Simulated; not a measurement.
**Zirconium, diamond: r²SCAN0 at the r²SCAN geometry**

How do the levels change when part of the exchange is made exact, and what does it cost? Spin polarisation is left out. The geometry was relaxed under r²SCAN beforehand and is kept. Exact exchange is dear, so the k-mesh is coarse, and r²SCAN is run on the same mesh for comparison.

Computed with an electronic-structure code (DFT, plane waves (500 eV) with PBE-made PAW files, scalar-relativistic; functionals as named at each step, unless a step says otherwise).

## (1) The starting structure

Symmetry: Fd-3m, No. 227, cubic system. The conventional cell has a = 6.191 Å, b = 6.191 Å, c = 6.191 Å, α = 90.00°, β = 90.00°, γ = 90.00°. Zr (site symmetry -43m) is surrounded by 4 Zr at 2.68 Å.

As a file:

```
Zr
1.0
     0.00000    3.09539    3.09539
     3.09539    0.00000    3.09539
     3.09539    3.09539    0.00000
Zr
2
Direct
  0.12500 0.12500 0.12500
  0.87500 0.87500 0.87500
```

## (2) r²SCAN, coarse mesh

The run with r²SCAN.

input.yaml reads:

```yaml
crystal:
  lattice:
    - [0.0, 3.095390454, 3.095390454]
    - [3.095390454, 0.0, 3.095390454]
    - [3.095390454, 3.095390454, 0.0]
  atoms:
    - { symbol: Zr, position: [0.125, 0.125, 0.125] }
    - { symbol: Zr, position: [0.875, 0.875, 0.875] }
hamiltonian:
  xc: r2scan
  pseudopotentials:
    kind: paw
    paw:
      Zr: "pseudopotentials/Zr.paw"
basis:
  ecutwfc: 500
  fft_grid_basis: typed
kpoints:
  mp_grid: { grid: [5, 5, 5], shift: [0, 0, 0] }
magnetization:
  spin_polarized: false
scf:
  occupations: { method: fermi_dirac, width: 0.1 }
```

Launch:

```bash
$ dft run input.yaml --threads 4 --pin off --max-ram 8192MiB --backend cpu --events-out ev --progress --plain --runs-dir out
```

Standard output, shortened:

```text
Warning: RAYON_NUM_THREADS=4 ignored (pool sized by the plan → 4); use --threads N
[...]
Pseudopotentials: kind: paw
Pseudopotential: Zr, paw, valence charge 12, recommended cutoff 500 eV (meta_gga), <dir>
Functional definition: r2SCAN
[...]
Crystal: 2 atoms, lattice volume = 59.317 Å³
Basis set: ecut = 500 eV, 1459 PW (Γ), exchange–correlation on 128×128×128 points (64 copies of the dense FFT grid, shifted against one another)
Bands: 16, of which v1, the nominal top of the filled ones, is band 12 counted from 1 (11 counted from 0)
Symmetry: 48 space group operations
Space group: Fd-3m (ITA 227), of the structure as read, at distance tolerance 3.9e-5 Å
k-points: 10 of 125
[...]
SCF iter   1: F=—  HF=-8384.906546 eV  |F-HF|=—  |Δ(HF+E_count)|=         —  Δρ=1.20e-2  dr2=8.23e-2  dr2_τ=1.84e-2  ethr=1.77e-3  ⟨swp⟩=4.9  Hψ=691  notcnv=0
[...]
SCF iter   7: F=-8384.959911 eV  HF=-8384.959911 eV  |F-HF|=1.38e-7  |Δ(HF+E_count)|=   3.34e-6  Δρ=1.09e-5  dr2=7.28e-8  dr2_τ=4.03e-9  ethr=4.17e-10  ⟨swp⟩=1.9  Hψ=528  notcnv=0
[...]
SCF converged after 7 iterations
Free energy (F): -8384.959911 eV
[...]
E sigma→0 (E₀):  -8384.890930 eV
Entropy (-TS):   -0.137961 eV (-68.980 meV/atom)
Fermi energy:    9.969378 eV
[...]
```

Wall time 0.83 s (4 threads of Arm Neoverse V1, shared host); peak memory 0.39 GiB.

## (3) r²SCAN0 on the coarse mesh

The run with r²SCAN0.

input.yaml: that of step 2 with these lines changed.

```diff
@@ -9,3 +9,3 @@
 hamiltonian:
-  xc: r2scan
+  xc: r2scan0
   pseudopotentials:
```

Launch:

```bash
$ dft run input.yaml --threads 4 --pin off --max-ram 8192MiB --backend cpu --events-out ev --progress --plain --runs-dir out
```

Standard output, shortened:

```text
Warning: RAYON_NUM_THREADS=4 ignored (pool sized by the plan → 4); use --threads N
[...]
[... 2 set-up lines as earlier in the session ...]
Functional definition: r2SCAN0
[...]
Crystal: 2 atoms, lattice volume = 59.317 Å³
Basis set: ecut = 500 eV, 1459 PW (Γ), exchange–correlation on 128×128×128 points (64 copies of the dense FFT grid, shifted against one another)
Bands: 16, of which v1, the nominal top of the filled ones, is band 12 counted from 1 (11 counted from 0)
[... 2 set-up lines as earlier in the session ...]
k-points: 10 of 125
[...]
SCF iter   1: F=—  HF=-8384.912935 eV  |F-HF|=—  |Δ(HF+E_count)|=         —  Δρ=1.24e-2  dr2=9.04e-2  dr2_τ=1.92e-2  ethr=1.77e-3  ⟨swp⟩=5.3  Hψ=657  notcnv=0
[...]
Frozen-core exchange: fock
[...]
Frozen-core exchange: fock
[...]
SCF iter   2: F=-8382.613967 eV  HF=-8382.613967 eV  |F-HF|=1.44e-10  |Δ(HF+E_count)|=   1.95e-8  Δρ=1.91e-6  dr2=2.76e-9  dr2_τ=1.02e-10  ethr=1.57e-11  ⟨swp⟩=4.5  Hψ=452  notcnv=0
[...]
hybrid outer 5: dexx = +2.749e-8 eV, tail = 6.07e-9 eV, Δε = 3.21e-4 eV (about 1.10e-4 eV left of the loop's levels)
hybrid SCF converged: 5 outer / 22 inner (+9 warm-up), last move |dexx| = 2.75e-8 eV, tail = 6.07e-9 eV
Stability not checked: this state was not tested for a lower state beside it, because the functional holds exact exchange (a hybrid, or Hartree-Fock), whose exchange loop this test does not read (fock_operator; see scf.lower_state_search)
Free energy (F): -8382.613967 eV
Frozen-core exchange: fock
[...]
E sigma→0 (E₀):  -8382.589222 eV
Entropy (-TS):   -0.049490 eV (-24.745 meV/atom)
Fermi energy:    10.232549 eV
[...]
--- Band table (eV; the first three rows and the last of 10) ---
  k-point 0: bands = ["-44.4323", "-43.6973", "-20.9516", "-20.9516", "-20.9516", "-19.7703", "-19.7703", "-19.7703", "4.3865", "8.1841", "8.1841", "10.5873", "10.5873", "10.5873", "12.8944", "12.8944"]
[...]
```

Run time: 12 s. Hardware: 4 threads of Arm Neoverse V1, shared host; peak memory 1.4 GiB.

## (4) Side by side

```
functional               gap on the mesh  Fermi energy (eV)  SCF cycles  exchange loops  CPU time
    r²SCAN  none (levels filled in part)              9.969           7               -     2.2 s
   r²SCAN0  none (levels filled in part)             10.233          31               5      41 s
```

## (5) Outcome

| quantity | value |
| --- | --- |
| r²SCAN: gap | none (levels filled in part) |
| r²SCAN0: gap | none (levels filled in part) |
| r²SCAN0: SCF cycles, exchange loops | 31, 5 |
| r²SCAN0: CPU time over that of r²SCAN | 18 |
| r²SCAN0: relative to hcp | +2997 meV/atom |

Both r²SCAN and r²SCAN0 leave levels filled in part. The hybrid took 18 times as much CPU time as r²SCAN on the same settings. r²SCAN0 needed 5 outer loops of the exchange operator. The dense-mesh value adds +6.4 meV/atom, the change that r²SCAN shows between the coarse mesh and its own dense run (not shown). Under r²SCAN0 it lies 2997 meV/atom above hcp (computed apart in the same way); on such meshes a few tens of meV are uncertain for metals. The total energies in the logs cannot be compared from one functional to another.
